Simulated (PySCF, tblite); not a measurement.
# C₅H₁₅AsGe: geometry, infrared bands and NMR shifts

Wanted: the infrared bands and NMR shifts of C₅H₁₅AsGe (`C[CH2][Ge@@H]([AsH2])[CH](C)C`), by calculation.

The runs use tblite 0.8.0 and PySCF 2.14.0, with density-fitted response routines of our own; the level of theory stands in each step. All values are computed, except where a source is named. Atoms are numbered from 0 throughout.

## (1) The starting structure

22 atoms, charge 0, multiplicity 1; geometry from: force field or distance geometry start.

Bonds of the start (Å): C0–C1 1.51, C1–Ge2 1.95, Ge2–As3 2.41, Ge2–C4 1.94, C4–C5 1.51, C4–C6 1.50, C0–H7 1.10, C0–H8 1.12, C0–H9 1.12, C1–H10 1.12, C1–H11 1.11, Ge2–H12 1.55, As3–H13 1.55, As3–H14 1.58, C4–H15 1.11, C5–H16 1.11, C5–H17 1.11, C5–H18 1.13, C6–H19 1.11, C6–H20 1.13, C6–H21 1.10.

## (2) Relaxing the molecule with GFN2-xTB

The job: settings as JSON, then the geometry in Å.

```
{"job": {"kind": "relax", "xc": "GFN2-xTB", "basis": "xTB"}, "charge": 0, "multiplicity": 1}
C     -2.752900    -0.977600    -0.223600
C     -1.330900    -1.126400     0.249900
Ge    -0.254800     0.160700    -0.744000
As    -0.789600     2.332600     0.162900
C      1.636800    -0.145400    -0.471000
C      2.280500     1.187600    -0.180700
C      1.787600    -1.113700     0.666300
H     -2.822000    -1.087200    -1.311100
H     -3.138400     0.040900     0.032300
H     -3.371100    -1.727900     0.340300
H     -1.288700    -0.856600     1.336700
H     -0.948200    -2.158500     0.114500
H     -0.672700     0.071900    -2.231700
H     -1.329100     3.297300    -0.916800
H     -1.899400     2.143400     1.274400
H      2.119700    -0.529900    -1.394100
H      1.730900     1.776900     0.582000
H      2.323900     1.732200    -1.150500
H      3.319700     1.061900     0.232900
H      1.045700    -1.929800     0.531400
H      1.566800    -0.530300     1.603800
H      2.776000    -1.602900     0.693900
```

The run is started by

```sh
OMP_NUM_THREADS=1 python probes_run.py task.json out
```

The driver reads the jobs from task.json and runs them one after another.

**Question.** This job is followed by: GFN2-xTB harmonic vibrations, gas phase; GIAO PBE0/pcSseg-1 NMR shielding, non-relativistic, gas phase. What will the session give for the following? strongest single infrared mode (GFN2-xTB); zero-point energy (GFN2-xTB); 13C shifts against TMS (PBE0/pcSseg-1); 1H shifts against TMS (PBE0/pcSseg-1, means over atoms taken as alike); 73Ge shifts against GeMe4 (PBE0/pcSseg-1); 75As shifts against AsH3 (PBE0/pcSseg-1); surface potential, least and greatest.

As calculated:

| quantity | value |
| --- | --- |
| strongest single infrared mode (GFN2-xTB) | 1896 cm⁻¹, 721 km/mol |
| zero-point energy (GFN2-xTB) | 111.7 kcal/mol |
| 13C shifts against TMS (PBE0/pcSseg-1) | 24.4, 22.9, 22.0, 15.8, 12.4 ppm |
| 1H shifts against TMS (PBE0/pcSseg-1, means over atoms taken as alike) | 4.55, 1.48, 1.39, 1.29, 1.26, 1.13, 1.11, 1.01 ppm |
| 73Ge shifts against GeMe4 (PBE0/pcSseg-1) | -22 ppm |
| 75As shifts against AsH3 (PBE0/pcSseg-1) | -56 ppm |
| surface potential, least and greatest | -0.57 V and 0.60 V |

What this shows: The optimisation took 203 steps and gained 1.302 eV; among the close pairs (by a distance rule), Ge2–C4 changed most, from 1.936 to 2.015 Å. No mode is imaginary among the 60: a minimum at this level. The strongest single mode, at 1896 cm⁻¹, moves mainly H14. Unscaled tight-binding wavenumbers are off by several per cent, some by more. Its intensities can rank the bands wrongly. At PBE0/pcSseg-1: Shielding is most anisotropic at As3 (span 373 ppm, paramagnetic term -834 ppm). Spin-orbit coupling is left out, which matters for shieldings and couplings at and beside the heavy atoms.

Wall times with 22 atoms in the input: PBE0/pcSseg-1 NMR shielding in PySCF, 87 s, on one thread of Arm Neoverse V1. The hosts were shared with other jobs, which can slow a run.
